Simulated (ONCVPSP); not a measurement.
# Fr: variants of one ONCV potential

One potential is built and tested. Then one design choice at a time is changed, to learn what it costs or gains.

Method: ONCVPSP 4.0.1.1 (patched build), PBE, scalar-relativistic.

1 further run of the same task is left out (it didn't finish).

## Step 1: The design

The settings as typed:

```
element                 : francium (Fr, Z = 87)
type                    : optimised norm-conserving Vanderbilt (ONCV)
frozen core             : [Xe] 4f14 5d10
valence charge          : 9
reference configuration : 6s2 6p6 7s1
partial waves           : 6s+7s: rc 2.50 bohr, ncon 4, nbas 7, qcut 5.2 1/bohr, 3 projectors, debl 1.4 Ha; 6p: rc 2.05 bohr, ncon 3, nbas 6, qcut 4.8 1/bohr, 2 projectors, debl 2.9 Ha; d scattering state at 0.16 Ha: rc 2.00 bohr, ncon 4, nbas 9, qcut 4.1 1/bohr, 2 projectors, debl 2.7 Ha
local potential         : polynomial inside 1.70 bohr (lpopt 4, dvloc0 2 Ha)
core correction         : Teter function, fcfact 1.75, rcfact 1.65
```

The nodes and maxima of the atom's own shells, from an earlier all-electron run, set the scale for the radii.

All-electron outer shells of the reference configuration (PBE, scalar-relativistic, ld1.x):

```tsv
shell	level (eV)	outermost node (bohr)	outermost maximum (bohr)
6s	-28.45	0.88	1.58
6p	-12.21	1.01	1.93
7s	-2.17	2.12	4.58
7p	-0.61	2.81	7.00
6d	-0.22	1.29	4.81
```

## Step 2: The first potential

Input file Fr.dat:

```
# ATOM AND REFERENCE CONFIGURATION
# atsym  z   nc   nv     iexc    psfile
  Fr 87.00   13    3        4      upf
#
#   n    l    f
    1    0    2.00
    2    0    2.00
    2    1    6.00
    3    0    2.00
    3    1    6.00
    3    2   10.00
    4    0    2.00
    4    1    6.00
    4    2   10.00
    4    3   14.00
    5    0    2.00
    5    1    6.00
    5    2   10.00
    6    0    2.00
    6    1    6.00
    7    0    1.00
#
# PSEUDOPOTENTIAL AND OPTIMIZATION
# lmax
    2
#
#   l,   rc,      ep,       ncon, nbas, qcut
    0    2.50    0.00    4    7    5.20
    1    2.05    0.00    3    6    4.80
    2    2.00    0.16    4    9    4.10
#
# LOCAL POTENTIAL
# lloc, lpopt,  rc(5),   dvloc0
    4    4    1.70    2.00
#
# VANDERBILT-KLEINMAN-BYLANDER PROJECTORs
# l, nproj, debl
    0    3    1.40
    1    2    2.90
    2    2    2.70
#
# MODEL CORE CHARGE
# icmod, fcfact, rcfact
    3    1.75    1.65
#
# LOG DERIVATIVE ANALYSIS
# epsh1, epsh2, depsh
   -3.00    5.00    0.02
#
# OUTPUT GRID
# rlmax, drl
    6.00    0.01
#
# TEST CONFIGURATIONS
# ncnf
    4
# nvcnf
#   n    l    f
    3
    6    0    2.00
    6    1    6.00
    7    0    0.00
#
    3
    6    0    2.00
    6    1    6.00
    7    0    0.50
#
    4
    6    0    2.00
    6    1    6.00
    7    0    0.00
    7    1    1.00
#
    3
    6    0    2.00
    6    1    5.00
    7    0    1.00
#
```

Command:

```bash
$ oncvpsp.x < Fr.dat > Fr.out
```

The output, Fr.out (without the consistency checks and plot data):

```text
ONCVPSP  (Optimized Norm-Conservinng Vanderbilt PSeudopotential)
scalar-relativistic version 4.0.1.1, modified

#   n    l    f        energy (Ha)
    1    0    2.00    -3.7271287E+03
    2    0    2.00    -6.8182246E+02
    2    1    6.00    -5.7606115E+02
    3    0    2.00    -1.6818515E+02
    3    1    6.00    -1.3839293E+02
    3    2   10.00    -1.1038571E+02
    4    0    2.00    -4.0691539E+01
    4    1    6.00    -3.0945180E+01
    4    2   10.00    -2.0409460E+01
    4    3   14.00    -8.9731875E+00
    5    0    2.00    -8.1504675E+00
    5    1    6.00    -5.2751474E+00
    5    2   10.00    -2.1175010E+00
    6    0    2.00    -1.0457281E+00
    6    1    6.00    -4.4863360E-01
    7    0    1.00    -7.9727382E-02

Reference configufation results
  iterations    25
  all-electron total energy (Ha)   -2.42585996D+04

Begin loop to  construct optimized pseudo wave functions
and semi-local pseudopoentials for all angular momenta

   Wellstate for l =  0  n =  8
     eigenvalue =   1.3203
     asymptotic potential =   1.8203
     half-point radius =  4.3757

Calculating optimized projector #   1

 for l=   0

    Fraction of norm inside rc  0.895686
    Optimizing pswf for qcut=   5.21 a_B^-1,  ecut=  13.56 Ha
    Residual kinetic energy error=  5.03D-07 Ha

    Energy error per electron        Cutoff
         Ha          eV             Ha
         0.01000     0.27211        6.64
         0.00100     0.02721        8.81
         0.00010     0.00272       10.53
         0.00001     0.00027       11.84

Calculating optimized projector #   2

 for l=   0

    Fraction of norm inside rc  0.037451
    Optimizing pswf for qcut=   5.21 a_B^-1,  ecut=  13.56 Ha
    Residual kinetic energy error=  2.73D-07 Ha

    Energy error per electron        Cutoff
         Ha          eV             Ha
         0.01000     0.27211        4.45
         0.00100     0.02721        7.43
         0.00010     0.00272        9.65
         0.00001     0.00027       11.30

Calculating optimized projector #   3

 for l=   0

    Fraction of norm inside rc  0.178440
    Optimizing pswf for qcut=   5.21 a_B^-1,  ecut=  13.56 Ha
    Residual kinetic energy error=  1.08D-05 Ha

    Energy error per electron        Cutoff
         Ha          eV             Ha
         0.01000     0.27211        7.89
         0.00100     0.02721       10.38
         0.00010     0.00272       12.12
         0.00001     0.00027       14.39

   Wellstate for l =  1  n =  8
     eigenvalue =   2.4514
     asymptotic potential =   2.9514
     half-point radius =  3.7330

Calculating optimized projector #   1

 for l=   1

    Fraction of norm inside rc  0.440968
    Optimizing pswf for qcut=   4.80 a_B^-1,  ecut=  11.51 Ha
    Residual kinetic energy error=  7.30D-05 Ha

    Energy error per electron        Cutoff
         Ha          eV             Ha
         0.01000     0.27211        6.37
         0.00100     0.02721        9.01
         0.00010     0.00272       11.58
         0.00001     0.00027       26.09

Calculating optimized projector #   2

 for l=   1

    Fraction of norm inside rc  0.111972
    Optimizing pswf for qcut=   4.80 a_B^-1,  ecut=  11.51 Ha
    Residual kinetic energy error=  5.19D-04 Ha

    Energy error per electron        Cutoff
         Ha          eV             Ha
         0.01000     0.27211        8.67
         0.00100     0.02721       11.03
         0.00010     0.00272       18.86
         0.00001     0.00027       32.03

   Wellstate for l =  2  n =  6
     eigenvalue =   0.1600
     asymptotic potential =   0.6600
     half-point radius =  4.4726

   Wellstate for l =  2  n =  8
     eigenvalue =   2.8600
     asymptotic potential =   3.3600
     half-point radius =  3.9845

Calculating optimized projector #   1

 for l=   2

    Fraction of norm inside rc  0.126303
    Optimizing pswf for qcut=   4.10 a_B^-1,  ecut=   8.41 Ha
    Residual kinetic energy error=  5.60D-03 Ha

    Energy error per electron        Cutoff
         Ha          eV             Ha
         0.01000     0.27211        2.99
         0.00100     0.02721       60.64
         0.00010     0.00272       77.56
         0.00001     0.00027      103.47

Calculating optimized projector #   2

 for l=   2

    Fraction of norm inside rc  0.134490
    Optimizing pswf for qcut=   4.10 a_B^-1,  ecut=   8.41 Ha
    Residual kinetic energy error=  2.02D-01 Ha

    Energy error per electron        Cutoff
         Ha          eV             Ha
         0.01000     0.27211       84.31
         0.00100     0.02721       99.16
         0.00010     0.00272      126.84

Construct Vanderbilt / Kleinmman-Bylander projectors

B matrix Hermiticity error, ll=   0
   1   2    5.3590E-05
   1   3   -2.5421E-04
   2   3    4.6623E-05

  Orthonormal projector coefficients  7.3387E+00  1.0789E+00  1.6790E-01

B matrix Hermiticity error, ll=   1
   1   2   -2.8229E-04

  Orthonormal projector coefficients  4.1269E+00  6.9438E-01

B matrix Hermiticity error, ll=   2
   1   2   -1.8048E-04

  Orthonormal projector coefficients  2.5218E+03  1.9189E+00

Model core correction analysis
  based on d2Exc/dn_idn_j

d2excae - all-electron derivatives

   -2.253826D-02   -1.739006D-02   -1.275513D-03
   -1.738994D-02   -1.953333D-02   -3.467677D-03
   -1.274620D-03   -3.463454D-03   -2.875769D-02

d2excps - pseudofunction derivatives with no core correction

   -3.477967D-02   -2.210454D-02   -2.190598D-03
   -2.210608D-02   -2.140466D-02   -3.820422D-03
   -2.190161D-03   -3.816195D-03   -2.886172D-02

rms 2nd derivative error    4.711186E-03

rmatch, rhocmatch    1.5186    1.8494

Teter function model core charge with specified parameters

d2excps - pseudofunction derivatives with core correction

   -2.409562D-02   -1.711353D-02   -1.567984D-03
   -1.711366D-02   -1.802275D-02   -3.541155D-03
   -1.567171D-03   -3.536936D-03   -2.860432D-02

rms 2nd derivative error    7.502202E-04

Pseudoatom total energy  -19.470420

Diagnostic tests using Vanderbilt-Kleinman-Bylander pseudopotentials
  1 or more projectors used as specified by nproj input data

   l    rcore       rmatch      e in        delta e   norm test  slope test

   0   2.5099605   2.5861684  -1.0457281   0.0000000   1.0000993   1.0000996
   0   2.5099605   2.5861684  -0.0797274   0.0000007   1.0000236   1.0000202
   0   2.5099605   2.5861684   1.3202726   0.0000206   1.0001924   1.0001924

   1   2.0603146   2.1228702  -0.4486336   0.0000117   1.0000575   1.0001937
   1   2.0603146   2.1228702   2.4513664  -0.0000241   1.0004031   1.0004031

   2   2.0115999   2.0726764   0.1600000   0.0000132   1.0001849   1.0001849
   2   2.0115999   2.0726764   2.8600000   0.0000085   1.0003728   1.0003728

 Testing for bound ghosts
   n   l    E NL Schr. Eq   E Basis Diag.   E Cutoff

   1   0       -1.045728       -1.045726     41.87
   2   0       -0.079727       -0.038114     41.87

   2   1       -0.448622       -0.447388     36.13

   3   2       -0.008124        0.079346    108.69

 Testing for highly-localized positive-energy ghosts
       l    <radius>/rc     E Basis Diag.   E Cutoff

       0        0.194022        7.401475     41.87  WARNING - GHOST(+)

       2        0.501848       17.099720    108.69  WARNING - GHOST(+)

       2        0.446624       31.428963    108.69  WARNING - GHOST(+)

       2        0.416688       49.277286    108.69  WARNING - GHOST(+)

       2        0.542831       73.512393    108.69  WARNING - GHOST(+)

       2        0.749345     2528.642992    108.69  WARNING - GHOST(+)

Test configuration 0

   n   l     f        eae           eps        diff
   1   0  2.0000-3727.12866020
   2   0  2.0000 -681.82246251
   2   1  6.0000 -576.06114820
   3   0  2.0000 -168.18515106
   3   1  6.0000 -138.39292918
   3   2 10.0000 -110.38571366
   4   0  2.0000  -40.69153879
   4   1  6.0000  -30.94518012
   4   2 10.0000  -20.40946043
   4   3 14.0000   -8.97318746
   5   0  2.0000   -8.15046751
   5   1  6.0000   -5.27514736
   5   2 10.0000   -2.11750101
   6   0  2.0000   -1.04572810   -1.04572810    0.00D+00
   6   1  6.0000   -0.44863360   -0.44862187    1.17D-05
   7   0  1.0000   -0.07972738   -0.07972667    7.13D-07

    Total energies and differences
      AE_ref= -2.42585996D+04  AE_tst= -2.42585996D+04  dif=  0.00D+00
      PS_ref= -1.94704197D+01  PS_tst= -1.94704197D+01  dif= -2.13D-14
      PSP excitation error=  2.13D-14

Test configuration 1

   n   l     f        eae           eps        diff
   1   0  2.0000-3727.32409134
   2   0  2.0000 -682.01783622
   2   1  6.0000 -576.25650501
   3   0  2.0000 -168.38054762
   3   1  6.0000 -138.58832229
   3   2 10.0000 -110.58110836
   4   0  2.0000  -40.88690573
   4   1  6.0000  -31.14053488
   4   2 10.0000  -20.60480503
   4   3 14.0000   -9.16852902
   5   0  2.0000   -8.34564629
   5   1  6.0000   -5.47022407
   5   2 10.0000   -2.31235274
   6   0  2.0000   -1.23991364   -1.24023395   -3.20D-04
   6   1  6.0000   -0.63997185   -0.64013416   -1.62D-04

    Total energies and differences
      AE_ref= -2.42585996D+04  AE_tst= -2.42584513D+04  dif=  1.48D-01
      PS_ref= -1.94704197D+01  PS_tst= -1.93220039D+01  dif=  1.48D-01
      PSP excitation error= -1.26D-04

Test configuration 2

   n   l     f        eae           eps        diff
   1   0  2.0000-3727.22023978
   2   0  2.0000 -681.91402233
   2   1  6.0000 -576.15270152
   3   0  2.0000 -168.27672063
   3   1  6.0000 -138.48449747
   3   2 10.0000 -110.47728251
   4   0  2.0000  -40.78309841
   4   1  6.0000  -31.03673531
   4   2 10.0000  -20.50101194
   4   3 14.0000   -9.06473795
   5   0  2.0000   -8.24195977
   5   1  6.0000   -5.36660207
   5   2 10.0000   -2.20887286
   6   0  2.0000   -1.13689705   -1.13697360   -7.65D-05
   6   1  6.0000   -0.53878084   -0.53878955   -8.71D-06
   7   0  0.5000   -0.14720391   -0.14729163   -8.77D-05

    Total energies and differences
      AE_ref= -2.42585996D+04  AE_tst= -2.42585432D+04  dif=  5.64D-02
      PS_ref= -1.94704197D+01  PS_tst= -1.94140343D+01  dif=  5.64D-02
      PSP excitation error= -2.07D-05

Test configuration 3

   n   l     f        eae           eps        diff
   1   0  2.0000-3727.18342859
   2   0  2.0000 -681.87724762
   2   1  6.0000 -576.11591103
   3   0  2.0000 -168.24000207
   3   1  6.0000 -138.44777689
   3   2 10.0000 -110.44056201
   4   0  2.0000  -40.74639883
   4   1  6.0000  -31.00003314
   4   2 10.0000  -20.46430839
   4   3 14.0000   -9.02803675
   5   0  2.0000   -8.20525668
   5   1  6.0000   -5.32986885
   5   2 10.0000   -2.17209042
   6   0  2.0000   -1.10025490   -1.10043708   -1.82D-04
   6   1  6.0000   -0.50129179   -0.50134188   -5.01D-05
   7   1  1.0000   -0.04676825   -0.04677540   -7.15D-06

    Total energies and differences
      AE_ref= -2.42585996D+04  AE_tst= -2.42585406D+04  dif=  5.90D-02
      PS_ref= -1.94704197D+01  PS_tst= -1.94113055D+01  dif=  5.91D-02
      PSP excitation error= -7.07D-05

Test configuration 4

   n   l     f        eae           eps        diff
   1   0  2.0000-3727.49041775
   2   0  2.0000 -682.18252197
   2   1  6.0000 -576.42135094
   3   0  2.0000 -168.54429080
   3   1  6.0000 -138.75207274
   3   2 10.0000 -110.74485812
   4   0  2.0000  -41.04993764
   4   1  6.0000  -31.30348737
   4   2 10.0000  -20.76766725
   4   3 14.0000   -9.33129964
   5   0  2.0000   -8.50651847
   5   1  6.0000   -5.63060995
   5   2 10.0000   -2.47087189
   6   0  2.0000   -1.37704503   -1.37879987   -1.75D-03
   6   1  5.0000   -0.75579849   -0.75756282   -1.76D-03
   7   0  1.0000   -0.27425535   -0.27426336   -8.01D-06

    Total energies and differences
      AE_ref= -2.42585996D+04  AE_tst= -2.42580015D+04  dif=  5.98D-01
      PS_ref= -1.94704197D+01  PS_tst= -1.88710885D+01  dif=  5.99D-01
      PSP excitation error= -1.18D-03
```

It took 7.4 s on 1 thread of Neoverse-N1, shared host.

All-electron and pseudo partial waves u(r) = r·R(r), from the program's wave files:

| r (bohr) | 6p AE | 6p PS | 6s AE | 6s PS |
| --- | --- | --- | --- | --- |
| 0.125 | -0.1740 | 0.0021 | -0.2254 | 0.0128 |
| 0.250 | 0.2154 | 0.0093 | 0.3048 | 0.0355 |
| 0.375 | 0.1373 | 0.0241 | 0.0761 | 0.0761 |
| 0.500 | -0.1864 | 0.0497 | -0.3599 | 0.1392 |
| 0.625 | -0.3725 | 0.0891 | -0.4813 | 0.2250 |
| 0.750 | -0.3604 | 0.1440 | -0.3131 | 0.3295 |
| 0.875 | -0.2155 | 0.2141 | -0.0135 | 0.4450 |
| 1.000 | -0.0132 | 0.2968 | 0.2953 | 0.5617 |
| 1.125 | 0.1935 | 0.3875 | 0.5505 | 0.6692 |
| 1.250 | 0.3762 | 0.4804 | 0.7318 | 0.7586 |
| 1.375 | 0.5232 | 0.5688 | 0.8419 | 0.8230 |
| 1.500 | 0.6326 | 0.6464 | 0.8928 | 0.8593 |
| 1.625 | 0.7069 | 0.7078 | 0.8982 | 0.8670 |
| 1.750 | 0.7514 | 0.7496 | 0.8716 | 0.8491 |
| 1.875 | 0.7712 | 0.7703 | 0.8234 | 0.8102 |
| 2.000 | 0.7714 | 0.7713 | 0.7624 | 0.7561 |
| 2.125 | 0.7568 | 0.7568 | 0.6949 | 0.6926 |
| 2.250 | 0.7314 | 0.7313 | 0.6254 | 0.6249 |
| 2.375 | 0.6983 | 0.6983 | 0.5573 | 0.5572 |
| 2.500 | 0.6603 | 0.6603 | 0.4924 | 0.4924 |
| 2.625 | 0.6194 | 0.6194 | 0.4322 | 0.4321 |
| 2.750 | 0.5772 | 0.5772 | 0.3771 | 0.3770 |
| 2.875 | 0.5350 | 0.5349 | 0.3274 | 0.3274 |
| 3.000 | 0.4935 | 0.4935 | 0.2832 | 0.2831 |
| 3.125 | 0.4536 | 0.4536 | 0.2440 | 0.2440 |
| 3.250 | 0.4155 | 0.4155 | 0.2097 | 0.2096 |

Densities times 4π (e/bohr³); a dash where the program caps the true core:

| r (bohr) | pseudo valence | true core | model core |
| --- | --- | --- | --- |
| 0.125 | 0.02273 | – | 3.211 |
| 0.375 | 0.1094 | – | 3.015 |
| 0.625 | 0.3918 | – | 2.656 |
| 0.875 | 0.8985 | – | 2.191 |
| 1.125 | 1.447 | – | 1.689 |
| 1.375 | 1.766 | 3.737 | 1.212 |
| 1.625 | 1.719 | 1.098 | 0.8052 |
| 1.875 | 1.389 | 0.3232 | 0.4918 |
| 2.125 | 0.9735 | 0.09614 | 0.2733 |
| 2.375 | 0.6307 | 0.02891 | 0.1362 |
| 2.625 | 0.3938 | 0.008778 | 0.05941 |
| 2.875 | 0.2428 | 0.002688 | 0.02183 |
| 3.125 | 0.1503 | 0.0008302 | 0.006269 |

## Step 3: Transferability, from the output's test configurations

The tests as a table, with energies relative to 6s2 6p6 7s1.

```tsv
valence configuration	charge	ΔE all-electron (eV)	error AE − PS (meV)
6s2 6p6 7s0	+1	4.035	-3.4
6s2 6p6 7s0.5	+0.5	1.534	-0.6
6s2 6p6 7s0 7p1	0	1.607	-1.9
6s2 6p5 7s1	+1	16.277	-32
```

## Step 4: Scattering by logarithmic derivatives

Taken from the files of the generation run. The phase is arctan(r·R′/R) of the radial function R, unwrapped, with energies in Ha. A pole is an energy at which the radial function vanishes at the test radius. The pseudo phase is shifted by a multiple of π to meet the all-electron one at the reference energy. Levels narrower than the energy grid can be missing from the poles. The last column is the largest difference on the grid between −0.5 and +0.5 Ha.

```tsv
channel	radius (bohr)	reference (Ha)	poles AE	poles PS	window around the reference with phases within 0.05 rad (Ha)	largest difference near zero (rad)
s	2.54	-0.08	-0.71, 3.67	-0.71, 3.67	the whole range	0.000
p	2.09	-0.45	1.40	1.39	below 3.9	0.000
d	2.04	0.16	-2.00, 3.71	3.60	-1.2 to 4.2	0.010
```

Phases (rad) along the scan:

| E (Ha) | d AE | d PS | p AE | p PS |
| --- | --- | --- | --- | --- |
| -2.98 | 1.232 | -1.787 | 1.257 | 1.253 |
| -2.54 | 1.044 | -1.807 | 1.200 | 1.196 |
| -2.10 | -1.412 | -1.834 | 1.107 | 1.104 |
| -1.66 | -1.765 | -1.872 | 0.932 | 0.928 |
| -1.22 | -1.875 | -1.926 | 0.513 | 0.510 |
| -0.78 | -1.988 | -2.014 | -0.396 | -0.397 |
| -0.34 | -2.164 | -2.174 | -1.050 | -1.050 |
| 0.10 | -2.529 | -2.529 | -1.310 | -1.310 |
| 0.54 | -3.296 | -3.308 | -1.438 | -1.438 |
| 0.98 | -4.002 | -4.022 | -1.516 | -1.516 |
| 1.42 | -4.320 | -4.333 | -1.574 | -1.574 |
| 1.86 | -4.473 | -4.480 | -1.623 | -1.623 |
| 2.30 | -4.563 | -4.565 | -1.672 | -1.672 |
| 2.74 | -4.623 | -4.623 | -1.729 | -1.730 |
| 3.18 | -4.668 | -4.669 | -1.808 | -1.810 |
| 3.62 | -4.705 | -4.714 | -1.943 | -1.956 |
| 4.06 | -4.739 | -4.776 | -2.257 | -2.352 |
| 4.50 | -4.773 | -4.938 | -3.178 | -3.583 |
| 4.94 | -4.811 | -7.093 | -4.058 | -4.289 |

## Step 5: Convergence and ghost test

From the same output: the cutoffs (Ha) at which the residual kinetic energy of the hardest occupied pseudo-wave falls to 1 and 0.1 mHa per electron are 9.0 Ha and 12 Ha.

The program's own ghost test: no bound ghost flagged; GHOST(+) flagged for s at 201.4 eV, d at 465.3 eV, d at 855.2 eV, d at 1340.9 eV, d at 2000.4 eV.

Cutoff (Ha) at which the first wave of each channel reaches a given error (Ha per electron):

| error | s | p | d |
| --- | --- | --- | --- |
| 1.0e-02 | 6.6 | 6.4 | 3.0 |
| 3.2e-03 | 7.9 | 7.9 | 17.8 |
| 1.0e-03 | 8.8 | 9.0 | 60.6 |
| 3.2e-04 | 9.8 | 10.2 | 72.3 |
| 1.0e-04 | 10.5 | 11.6 | 77.6 |
| 3.2e-05 | 11.2 | 16.4 | 87.8 |
| 1.0e-05 | 11.8 | 26.1 | 103.5 |

(Continued in part 2 of 3.)
